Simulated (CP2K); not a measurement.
**GFN2-xTB run of C2H6FNOSi (SMILES C=C[Si](N)(O)F)**

What is the vertical electron affinity of C2H6FNOSi at GFN2-xTB? 

Program for the calculation: CP2K 2026.2.

2 further runs of the same task are left out: 2 that didn't finish.

### 1 The molecule

C2H6FNOSi: 12 atoms, total charge 0, spin state singlet. As SMILES, `C=C[Si](N)(O)F`. The shape is that of a PBE0-D4/def2-TZVP optimisation. This is one conformer, not always the lowest.

Bond lengths: C1–C2 1.331 Å, C2–Si3 1.847 Å, Si3–N4 1.700 Å, Si3–O5 1.636 Å, Si3–F6 1.596 Å, C1–H7 1.087 Å, C1–H8 1.086 Å, C2–H9 1.089 Å, N4–H10 1.008 Å, N4–H11 1.007 Å, O5–H12 0.958 Å. Some angles: C1–C2–Si3 123.4°, C2–Si3–N4 109.3°, C2–Si3–O5 114.8°, C2–Si3–F6 106.9°, N4–Si3–O5 109.2°, N4–Si3–F6 114.1°, O5–Si3–F6 102.7°, C1–C2–H9 118.2°, Si3–C2–H9 118.5°, C2–C1–H7 122.3°.

### 2 Energy and gradient at GFN2-xTB

Input file mol.inp:

```
&FORCE_EVAL
    METHOD QUICKSTEP
    &DFT
        &QS
            METHOD XTB
            EPS_DEFAULT 1.0E-10
            &XTB
                GFN_TYPE TBLITE
                &TBLITE
                    METHOD GFN2
                &END TBLITE
                CHECK_ATOMIC_CHARGES F
            &END XTB
        &END QS
        &POISSON
            PERIODIC NONE
            POISSON_SOLVER ANALYTIC
        &END POISSON
        &SCF
            SCF_GUESS ATOMIC
            EPS_SCF 1.0E-06
            MAX_SCF 150
            ADDED_MOS 8
            &DIAGONALIZATION
                ALGORITHM STANDARD
            &END DIAGONALIZATION
            &MIXING
                METHOD DIRECT_P_MIXING
                ALPHA 0.4
            &END MIXING
            &SMEAR ON
                METHOD FERMI_DIRAC
                ELECTRONIC_TEMPERATURE [K] 300
            &END SMEAR
        &END SCF
        &PRINT
            &MOMENTS
                PERIODIC F
                REFERENCE COM
                MAX_MOMENT 1
            &END MOMENTS
            &MO ON
                ENERGIES T
                OCCUPATION_NUMBERS T
                NDIGITS 6
                &EACH
                    QS_SCF 0
                &END EACH
                ADD_LAST NUMERIC
            &END MO
            &HIRSHFELD OFF
            &END HIRSHFELD
        &END PRINT
    &END DFT
    &SUBSYS
        &CELL
            ABC 15.6 16.7 15.5
            PERIODIC NONE
        &END CELL
        &COORD
            C     -0.233200     1.783400    -0.671000
            C     -0.713500     1.005800     0.296800
            Si    -0.131200    -0.721300     0.596100
            N      1.406100    -0.924200    -0.100100
            O     -1.132100    -1.888600     0.038000
            F     -0.166900    -0.955100     2.174100
            H     -0.596500     2.793900    -0.837000
            H      0.547700     1.436800    -1.342200
            H     -1.499300     1.406400     0.935400
            H      1.776100    -1.851900    -0.233000
            H      2.141700    -0.259700     0.077600
            H     -1.321800    -1.880700    -0.900800
        &END COORD
        &TOPOLOGY
            &CENTER_COORDINATES
            &END CENTER_COORDINATES
        &END TOPOLOGY
    &END SUBSYS
    &PRINT
        &FORCES ON
        &END FORCES
    &END PRINT
&END FORCE_EVAL
&GLOBAL
    PROJECT_NAME mol
    RUN_TYPE ENERGY_FORCE
    PRINT_LEVEL MEDIUM
&END GLOBAL
```

The run is started by

```console
OMP_NUM_THREADS=1 cp2k.psmp mol.inp > mol.out
```

Log:

```text
CP2K| version string:                                       CP2K version 2026.2
[...]
 GLOBAL| Method name                                                        CP2K
[...]
 GLOBAL| Run type                                                   ENERGY_FORCE
[...]
                             - Atoms:                                         12
[...]
                             - Spherical basis functions:                     35
[...]
 Number of electrons:                                                         36
[...]
  *** SCF run converged in    18 steps ***
[...]
  Fermi energy:                                                -0.26156906470629
[...]
 TB_DIPOLE| Moment [Debye]          0.99208134       0.29226541      -2.51904144
 TB_DIPOLE| Derivative [a.u.]       0.00000000       0.00000000       0.00000000
[...]
 ENERGY| Total FORCE_EVAL ( QS ) energy [hartree]            -20.867081686491129
 FORCES| Atomic forces [hartree/bohr]
 FORCES|   Atom     x               y               z               |f|
 FORCES|      1 -2.56440289E-03 -9.04266791E-05  2.34522307E-03   3.47626386E-03
 FORCES|      2 -1.89625706E-03  1.81441040E-02 -8.68327405E-03   2.02040478E-02
 FORCES|      3 -8.06789011E-03 -1.21377677E-02 -4.75931974E-03   1.53319072E-02
 FORCES|      4  9.72011806E-03 -1.00716473E-03 -4.98934039E-03   1.09721736E-02
 FORCES|      5  3.36501402E-03  5.22352794E-03 -2.48671733E-03   6.69270697E-03
 FORCES|      6 -8.58989977E-04 -3.72597444E-03  1.08067997E-02   1.14633184E-02
 FORCES|      7  2.07872298E-03 -4.19627514E-03  2.75388462E-04   4.69101834E-03
 FORCES|      8 -4.32605883E-03  2.23784651E-03  3.81053688E-03   6.18408711E-03
 FORCES|      9  3.15822093E-03 -1.57325452E-03 -2.03857692E-03   4.07495830E-03
 FORCES|     10  6.49362233E-04  1.20591880E-03  7.51991153E-04   1.56249869E-03
 FORCES|     11 -1.17378357E-03 -2.15621809E-03  1.36260359E-04   2.45878246E-03
 FORCES|     12 -8.40557864E-05 -1.92431600E-03  4.83102880E-03   5.20085538E-03
 FORCES| Sum     1.89437225E-16 -6.17995238E-17  2.71484224E-16
[...]
```

It took 0.99 s on 1 thread of Intel Xeon Platinum 8488C (Sapphire Rapids), shared host; peak memory 0.19 GiB.

### 3 The doublet anion

Input file gas.inp:

```
&FORCE_EVAL
 METHOD Quickstep
 &DFT
  CHARGE -1
  MULTIPLICITY 2
  UKS T
  &QS
   METHOD XTB
   EPS_DEFAULT 1.0E-10
   &XTB
    GFN_TYPE TBLITE
    &TBLITE
     METHOD GFN2
    &END TBLITE
    CHECK_ATOMIC_CHARGES F
   &END XTB
  &END QS
  &POISSON
   PERIODIC NONE
   POISSON_SOLVER ANALYTIC
  &END POISSON
  &SCF
   SCF_GUESS ATOMIC
   EPS_SCF 1.0E-06
   MAX_SCF 150
   ADDED_MOS 8
   &DIAGONALIZATION
    ALGORITHM STANDARD
   &END DIAGONALIZATION
   &MIXING
    METHOD DIRECT_P_MIXING
    ALPHA 0.4
   &END MIXING
  &END SCF
  &PRINT
   &MOMENTS
    PERIODIC F
    REFERENCE COM
    MAX_MOMENT 1
   &END MOMENTS
   &MO ON
    ENERGIES T
    OCCUPATION_NUMBERS T
    NDIGITS 6
    &EACH
     QS_SCF 0
    &END EACH
    ADD_LAST NUMERIC
   &END MO
   &HIRSHFELD OFF
   &END HIRSHFELD
  &END PRINT
 &END DFT
 &SUBSYS
  &CELL
   ABC 15.6 16.7 15.5
   PERIODIC NONE
  &END CELL
  &COORD
   C     -0.233200     1.783400    -0.671000
   C     -0.713500     1.005800     0.296800
   Si    -0.131200    -0.721300     0.596100
   N      1.406100    -0.924200    -0.100100
   O     -1.132100    -1.888600     0.038000
   F     -0.166900    -0.955100     2.174100
   H     -0.596500     2.793900    -0.837000
   H      0.547700     1.436800    -1.342200
   H     -1.499300     1.406400     0.935400
   H      1.776100    -1.851900    -0.233000
   H      2.141700    -0.259700     0.077600
   H     -1.321800    -1.880700    -0.900800
  &END COORD
  &TOPOLOGY
   &CENTER_COORDINATES
   &END CENTER_COORDINATES
  &END TOPOLOGY
 &END SUBSYS
 &PRINT
  &FORCES ON
  &END FORCES
 &END PRINT
&END FORCE_EVAL

&GLOBAL
 PROJECT_NAME gas
 RUN_TYPE ENERGY_FORCE
 PRINT_LEVEL MEDIUM
&END GLOBAL
```

The run is started by

```console
OMP_NUM_THREADS=1 cp2k.psmp gas.inp > gas.out
```

Log:

```text
CP2K| version string:                                       CP2K version 2026.2
[...]
 GLOBAL| Method name                                                        CP2K
[...]
 GLOBAL| Run type                                                   ENERGY_FORCE
[...]
                             - Atoms:                                         12
[...]
                             - Spherical basis functions:                     35
[...]
 Number of electrons:                                                         19
[...]
  *** SCF run converged in    19 steps ***
[...]
  Fermi energy:                                                 0.03002562114839
[...]
 TB_DIPOLE| Moment [Debye]          1.01576590      -3.99308227      -0.00115951
 TB_DIPOLE| Derivative [a.u.]       0.00000000       0.00000000       0.00000000
[...]
 ENERGY| Total FORCE_EVAL ( QS ) energy [hartree]            -20.969180067913882
 FORCES| Atomic forces [hartree/bohr]
 FORCES|   Atom     x               y               z               |f|
 FORCES|      1  2.98635735E-02  5.97734493E-02 -6.79778438E-02   9.53188623E-02
 FORCES|      2 -1.89012397E-02 -7.48155937E-02  6.39074496E-02   1.00193772E-01
 FORCES|      3 -2.14931490E-02  7.85822087E-02 -1.72213072E-02   8.32687961E-02
 FORCES|      4  2.18644803E-02 -1.11019899E-02 -1.02074114E-02   2.65612674E-02
 FORCES|      5 -1.09811040E-02 -3.42275293E-02 -7.53930851E-03   3.67280490E-02
 FORCES|      6 -1.53153546E-03 -2.05802835E-02  3.28703463E-02   3.88117680E-02
 FORCES|      7  1.60365845E-03  1.51081513E-03 -2.00576389E-03   2.97949183E-03
 FORCES|      8 -1.99140719E-03  2.76769047E-03  3.03974226E-05   3.40980016E-03
 FORCES|      9  4.64461701E-04  1.31091591E-04  1.33533496E-03   1.41986941E-03
 FORCES|     10  3.17999048E-03 -1.85771934E-03 -3.33720873E-04   3.69794947E-03
 FORCES|     11 -4.77934438E-03 -2.53369040E-03  9.91745899E-04   5.49957086E-03
 FORCES|     12  2.70161528E-03  2.35155096E-03  6.15008157E-03   7.11702328E-03
 FORCES| Sum     7.02563008E-17 -1.01047642E-16  3.90312782E-17
[...]
```

It took 1.1 s on 1 thread of Intel Xeon Platinum 8488C (Sapphire Rapids), shared host; peak memory 0.18 GiB.

### 4 Results

At GFN2-xTB:

| quantity | value |
| --- | --- |
| singlet C2H6FNOSi: total energy | -20.86708 Eh |
| singlet C2H6FNOSi: dipole moment (from atomic charges alone) | 2.72 D |
| singlet C2H6FNOSi: HOMO energy | -10.83 eV |
| singlet C2H6FNOSi: LUMO energy | -6.24 eV |
| singlet C2H6FNOSi: HOMO–LUMO gap | 4.59 eV |
| singlet C2H6FNOSi: largest force on an atom | 1.039 eV/Å |
| doublet anion: total energy | -20.96918 Eh |
| doublet anion: HOMO energy (highest over α and β) | 0.59 eV |
| doublet anion: LUMO energy (lowest over α and β) | 1.05 eV |
| doublet anion: largest force on an atom | 5.152 eV/Å |
| vertical electron affinity (to the doublet anion) | 2.778 eV |

What this shows: The largest force (singlet C2H6FNOSi) is 1.04 eV/Å: the shape isn't a stationary point for this species at this level. A minimal valence basis can't be trusted even for the sign of an electron affinity. xTB total energies overstate such differences by several eV unless an empirical shift is taken off; none is applied here. The dipole (singlet C2H6FNOSi) comes from point charges on the atoms alone, without atomic dipoles, so it is partial. The HOMO (doublet anion) lies at positive energy, 0.59 eV: the electron is unbound at this level or held by a compact basis; values depend on the basis.
